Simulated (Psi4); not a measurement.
# CH4BeO (BeMe(OH)) at 4 levels

We compute a comparison of 4 runs (HF/STO-3G, HF/3-21G, CC2/cc-pVDZ, FNO-MP3/def2-TZVP) of CH4BeO (BeMe(OH)). 

The calculation is run with Psi4 1.11.

1 further run of the same task is left out (set aside as unsound or not needed).

## 1. The structure to begin with

The species is CH4BeO (7 atoms), meant as a singlet with charge 0. As SMILES, `[CH3][Be][OH]`. The shape comes from GFN2-xTB, which is rough for such elements, and wasn't checked as a minimum.

Bond lengths: Be1–C2 1.729 Å, Be1–O6 1.373 Å, C2–H3 1.088 Å, C2–H4 1.087 Å, C2–H5 1.087 Å, O6–H7 0.941 Å. Angles: C2–Be1–O6 175.7°, Be1–C2–H3 113.0°, Be1–C2–H4 112.4°, Be1–C2–H5 115.5°, Be1–O6–H7 170.7°, H3–C2–H4 105.0°, H3–C2–H5 105.0°, H4–C2–H5 105.1°.

## 2. Energy and forces at HF/STO-3G (run 1)

ch4beo.xyz

```xyz
7
CH4BeO
Be    -0.006280    -0.015230    -0.652640
C     -0.078510     0.117290     1.069890
H      0.901910     0.084180     1.539690
H     -0.636430    -0.696800     1.525740
H     -0.541080     1.024400     1.449840
O      0.080980    -0.219140    -2.007930
H      0.279410    -0.294690    -2.924590
```

ch4beo_ase.py

```python
import numpy as np
from ase.calculators.psi4 import Psi4
from ase.io import read

atoms = read('ch4beo.xyz')
calc = Psi4(atoms=atoms, method='scf', basis='STO-3G', memory='1600MB', num_threads=1, charge=0, multiplicity=1, label='psi4-calc')
calc.psi4.set_options({'puream': True, 'e_convergence': 1e-09, 'd_convergence': 1e-08, 'scf_type': 'pk'})
atoms.calc = calc

forces = atoms.get_forces()
print(f'energy: {atoms.get_potential_energy():.6f} eV')
print('forces / eV A^-1')
print(np.round(forces, 5))
```

Started as:

```
$ python ch4beo_ase.py
```

psi4-calc.dat:

```text
[...]
  Running in c1 symmetry.
[...]
  Nuclear repulsion =   50.224542105383094
[...]
  Multiplicity = 1
[...]
  Nalpha       = 11
  Nbeta        = 11
[...]
    Number of basis functions: 19
[...]
   @RHF iter   1:  -128.03987221327947   -2.15367e+00   1.17242e-02 ADIIS/DIIS
[...]
   @RHF iter  10:  -128.07599719114435   -8.52651e-14   4.08094e-09 DIIS
[...]
    Orbital Energies [Eh]
    ---------------------
    Doubly Occupied:
       1A    -20.258920     2A    -10.965773     3A     -4.465896
       4A     -1.240533     5A     -0.850163     6A     -0.640578
       7A     -0.475772     8A     -0.475422     9A     -0.406218
      10A     -0.405494    11A     -0.367399
[...]
  @RHF Final Energy:  -128.07599719114435
   => Energetics <=
    Nuclear Repulsion Energy =             50.2245421053830938
    One-Electron Energy =                -275.4967431875529655
    Two-Electron Energy =                  97.1962038910255188
    Total Energy =                       -128.0759971911443813
[...]
 Multipole Moments:
 ------------------------------------------------------------------------------------
     Multipole            Electronic (a.u.)      Nuclear  (a.u.)        Total (a.u.)
 ------------------------------------------------------------------------------------
 L = 1.  Multiply by 2.5417464519 to convert [e a0] to [Debye]
 Dipole X            :          0.1275045           -0.0105161            0.1169885
 Dipole Y            :         -0.3079696            0.2676268           -0.0403428
 Dipole Z            :         -4.4890301            3.7119995           -0.7770307
 Magnitude           :                                                    0.7868230
[...]
  -Total Gradient:
     Atom            X                  Y                   Z
    ------   -----------------  -----------------  -----------------
       1       -0.005987172093     0.010441869802     0.059023164542
       2        0.000211271237     0.000312413890    -0.007261314604
       3       -0.000682197094     0.000524204749     0.006401752966
       4        0.000223112117     0.000848963650     0.005449485135
       5        0.000491669299    -0.000636300264     0.007481856573
       6        0.012022528579    -0.013337796805    -0.099622141960
       7       -0.006279212045     0.001846644977     0.028527197348
[...]
```

On the terminal:

```text
energy: -3485.125400 eV
forces / eV A^-1
[[ 0.30787 -0.53694 -3.03509]
 [-0.01086 -0.01606  0.37339]
 [ 0.03508 -0.02696 -0.32919]
 [-0.01147 -0.04366 -0.28022]
 [-0.02528  0.03272 -0.38473]
 [-0.61822  0.68586  5.12278]
 [ 0.32289 -0.09496 -1.46693]]
```

It took 1.5 s on 1 thread of Intel Xeon Platinum 8488C (Sapphire Rapids), shared host; peak memory 0.19 GiB.

## 3. Energy and forces at HF/3-21G (run 2)

job.dat

```
memory 1600 mb

molecule {
  Be    -0.006280    -0.015230    -0.652640
  C     -0.078510     0.117290     1.069890
  H      0.901910     0.084180     1.539690
  H     -0.636430    -0.696800     1.525740
  H     -0.541080     1.024400     1.449840
  O      0.080980    -0.219140    -2.007930
  H      0.279410    -0.294690    -2.924590
  units angstrom
  symmetry c1
}

set globals {
  basis         3-21G
  puream        true
  e_convergence 1e-09
  d_convergence 1e-08
  scf_type      pk
}

energy_value, wavefunction = gradient("hf", return_wfn=True)
oeprop(wavefunction, "QUADRUPOLE", "DIPOLE", "MULLIKEN_CHARGES", title="HF")
print_variables()
```

Started as:

```
$ psi4 -i job.dat -o job.out -n 1
```

job.out:

```text
[...]
  Running in c1 symmetry.
[...]
  Nuclear repulsion =   50.224542105383094
[...]
  Multiplicity = 1
[...]
  Nalpha       = 11
  Nbeta        = 11
[...]
    Number of basis functions: 35
[...]
   @RHF iter   1:  -128.93184293237263   -1.01818e+00   1.54337e-02 ADIIS/DIIS
[...]
   @RHF iter  10:  -129.05808960945464   -1.90425e-12   5.70936e-09 DIIS
[...]
    Orbital Energies [Eh]
    ---------------------
    Doubly Occupied:
       1A    -20.427127     2A    -11.109698     3A     -4.602296
       4A     -1.291000     5A     -0.898991     6A     -0.709812
       7A     -0.515392     8A     -0.515026     9A     -0.487163
      10A     -0.486551    11A     -0.420173
[...]
  @RHF Final Energy:  -129.05808960945464
   => Energetics <=
    Nuclear Repulsion Energy =             50.2245421053830938
    One-Electron Energy =                -275.6388045342329747
    Two-Electron Energy =                  96.3561728193952547
    Total Energy =                       -129.0580896094546404
[...]
  -Total Gradient:
     Atom            X                  Y                   Z
    ------   -----------------  -----------------  -----------------
       1        0.001902193065    -0.001894924851    -0.028473559052
       2       -0.000192133593    -0.000630862053    -0.003901729805
       3       -0.004796640862     0.000548405035     0.003640093977
       4        0.002624453134     0.004270321286     0.003171048585
       5        0.002137662224    -0.003953974586     0.004776379771
       6       -0.001447030195     0.000763747889     0.015768574500
       7       -0.000228503774     0.000897287280     0.005019192023
[...]
 Multipole Moments:
 ------------------------------------------------------------------------------------
     Multipole            Electronic (a.u.)      Nuclear  (a.u.)        Total (a.u.)
 ------------------------------------------------------------------------------------
 L = 1.  Multiply by 2.5417464519 to convert [e a0] to [Debye]
 Dipole X            :          0.1644373           -0.0105161            0.1539212
 Dipole Y            :         -0.2571404            0.2676268            0.0104864
 Dipole Z            :         -4.3249884            3.7119995           -0.6129889
 Magnitude           :                                                    0.6321053
 L = 2.  Multiply by 1.3450342976 to convert [e a0^2] to [Debye ang]
 Quadrupole XX       :        -19.1640707            5.9916318          -13.1724388
 Quadrupole XY       :          1.0270060           -1.0966282           -0.0696222
[...]
```

Wall time 1.5 s (1 thread of Intel Xeon Platinum 8488C (Sapphire Rapids), shared host); peak memory 0.18 GiB.

Run 3 isn't shown in full; the table further down has it.

## 4. The energy at FNO-MP3/def2-TZVP (run 4)

ch4beo.in

```
memory 1.6 GB

molecule m {
  0 1
  Be    -0.006280    -0.015230    -0.652640
  C     -0.078510     0.117290     1.069890
  H      0.901910     0.084180     1.539690
  H     -0.636430    -0.696800     1.525740
  H     -0.541080     1.024400     1.449840
  O      0.080980    -0.219140    -2.007930
  H      0.279410    -0.294690    -2.924590
}

set {
  scf_type           pk
  freeze_core        true
  damping_percentage 10
  maxiter            60
  mp_type            conv
}

e = energy("fno-mp3/def2-TZVP")
```

Started as:

```
$ psi4 -i ch4beo.in -o ch4beo.out -n 1
```

ch4beo.out:

```text
[...]
  Running in c1 symmetry.
[...]
  Nuclear repulsion =   50.224542105383094
[...]
  Multiplicity = 1
[...]
  Nalpha       = 11
  Nbeta        = 11
[...]
    Number of basis functions: 105
[...]
   @RHF iter   1:  -129.61093323175072   -1.00672e+00   6.56064e-03 DIIS/ADIIS
[...]
   @RHF iter  16:  -129.81126135668575   -6.16302e-09   5.44221e-11 DIIS/DAMP=10%
[...]
    Orbital Energies [Eh]
    ---------------------
    Doubly Occupied:
       1A    -20.533640     2A    -11.173570     3A     -4.645124
       4A     -1.309138     5A     -0.903484     6A     -0.726439
       7A     -0.522838     8A     -0.522422     9A     -0.502034
      10A     -0.501278    11A     -0.427448
[...]
  @RHF Final Energy:  -129.81126135668575
   => Energetics <=
    Nuclear Repulsion Energy =             50.2245421053830938
    One-Electron Energy =                -276.5367792377045362
    Two-Electron Energy =                  96.5009757756357089
    Total Energy =                       -129.8112613566857476
[...]
 Multipole Moments:
 ------------------------------------------------------------------------------------
     Multipole            Electronic (a.u.)      Nuclear  (a.u.)        Total (a.u.)
 ------------------------------------------------------------------------------------
 L = 1.  Multiply by 2.5417464519 to convert [e a0] to [Debye]
 Dipole X            :          0.1283150           -0.0105161            0.1177989
 Dipole Y            :         -0.2443762            0.2676268            0.0232506
 Dipole Z            :         -4.2220576            3.7119995           -0.5100581
 Magnitude           :                                                    0.5240004
[...]
      * MP2 total energy:                   -130.267586723639
[...]
      * MP2 total energy:                   -130.267586723639
[...]
      * MP3 total energy:                   -130.285546853412
[...]
```

Run time: 15 s. Hardware: 1 thread of Intel Xeon Platinum 8488C (Sapphire Rapids), shared host; peak memory 1.1 GiB.

## 5. The series

| run | level | task | symmetry | energy (Eh) | HOMO energy (eV) | LUMO energy (eV) | HOMO–LUMO gap (eV) | wall time |
| --- | --- | --- | --- | --- | --- | --- | --- | --- |
| 1 | HF/STO-3G | gradient | c1 | -128.075997 | -10.00 | 9.11 | 19.11 | 1.5 s |
| 2 | HF/3-21G | gradient | c1 | -129.058090 | -11.43 | 4.82 | 16.26 | 1.5 s |
| 3 | CC2/cc-pVDZ | energy | auto | -130.157083 | -11.57 | 3.52 | 15.10 | 8.1 s |
| 4 | FNO-MP3/def2-TZVP | energy | auto | -130.285547 | -11.63 | 1.47 | 13.10 | 15 s |

## 6. What came out

| quantity | value |
| --- | --- |
| run 4: total energy | -130.28555 Eh |
| run 4: HOMO energy (Hartree–Fock orbitals) | -11.63 eV |
| run 4: LUMO energy (Hartree–Fock orbitals) | 1.47 eV |
| run 4: HOMO–LUMO gap (Hartree–Fock orbitals) | 13.10 eV |
| run 4: correlation energy (3 core orbitals frozen) | -474.3 mEh |

In run 1 the basis is minimal, so the values are rough. All runs together took 26 s, the longest 15 s.
